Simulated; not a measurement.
Write a Python script for the Python package of the program (0.2.0) that makes a rigid scan of one bond length of FGaH, SMILES [F][GaH]. Settings (for the species named): MP2, def2-SVP basis, multiplicity 2.

```xyz
3

F    -1.2173    0.4592   -0.6247
Ga    0.2781    0.4020    0.1987
H     0.9282   -0.9260    0.4127
```

`scan.py`:
```python
"""Stretching a bond of FGaH, the rest held rigid."""

from dataclasses import dataclass

import dft as az
import numpy as np


@dataclass(frozen=True)
class Options:
    basis_set: str = "def2-SVP"
    method: str = "mp2"


cfg = Options()

geometry_ang = [
    ("F", [-1.2173, 0.4592, -0.6247]),
    ("Ga", [0.2781, 0.402, 0.1987]),
    ("H", [0.9282, -0.926, 0.4127]),
]
mol = az.Crystal.molecule()
for symbol, xyz in geometry_ang:
    mol = mol.atom(symbol, xyz)

symbols = [site.symbol for site in mol.cartesian_sites]
start = np.array([site.position_ang for site in mol.cartesian_sites])
axis = (start[2] - start[1]) / np.linalg.norm(start[2] - start[1])
moving = [2]
lengths, energies = [1.315, 1.374, 1.434, 1.494, 1.554, 1.614, 1.673, 1.763], []
for length in lengths:
    xyz = start.copy()
    xyz[moving] += (length - np.linalg.norm(start[2] - start[1])) * axis
    point = az.Crystal.molecule()
    for symbol, place in zip(symbols, xyz):
        point = point.atom(symbol, place.tolist())
    base = (
        point.calculation()
        .basis(gaussian=cfg.basis_set)  # the orbital basis, by name
        .correlation(cfg.method, electrons="valence")
        .spin("collinear", total=1)  # spin-polarised run
        .scf(lower_state_search="off")
    )
    report = base.run().report
    energies.append(report["free_energy_ev"])
    print(f"r = {length:6.3f} A  E = {energies[-1]:.5f} eV  <S^2> = {abs(report['mean_field']['state']['spin_squared']):.3f}")

# quartic fit about the minimum
fit = np.polynomial.Polynomial.fit(lengths, np.array(energies) - min(energies), 4).convert()
roots = [r.real for r in fit.deriv().roots() if abs(r.imag) < 1e-9 and fit.deriv(2)(r.real) > 0]
r_e = min(roots, key=lambda r: abs(r - lengths[int(np.argmin(energies))]))
print(f"minimum of the fit at {r_e:.4f} A, force constant {fit.deriv(2)(r_e):.2f} eV/A^2")
```

```console
$ python scan.py
r =  1.315 A  E = -55056.78274 eV  <S^2> = 0.754
r =  1.374 A  E = -55057.10386 eV  <S^2> = 0.755
r =  1.434 A  E = -55057.31759 eV  <S^2> = 0.755
r =  1.494 A  E = -55057.44195 eV  <S^2> = 0.757
r =  1.554 A  E = -55057.49666 eV  <S^2> = 0.759
r =  1.614 A  E = -55057.49759 eV  <S^2> = 0.761
r =  1.673 A  E = -55057.45859 eV  <S^2> = 0.765
r =  1.763 A  E = -55057.34504 eV  <S^2> = 0.774
minimum of the fit at 1.5844 A, force constant 12.82 eV/A^2
```

Reading the output:
- These settings explore the input space; basis and method may be short of convergence.
- The rest of the molecule is held rigid at a force-field or estimated start geometry, and the basis set is modest; single-reference methods fail as a bond breaks.
- The run takes the species as open-shell (spin multiplicity 2), which needn't be its ground state.
- S² is that of the Hartree-Fock reference.
- Run time: 3.6 s on 1 thread of Arm Neoverse V1, on a shared host, peak memory 0.17 GiB.
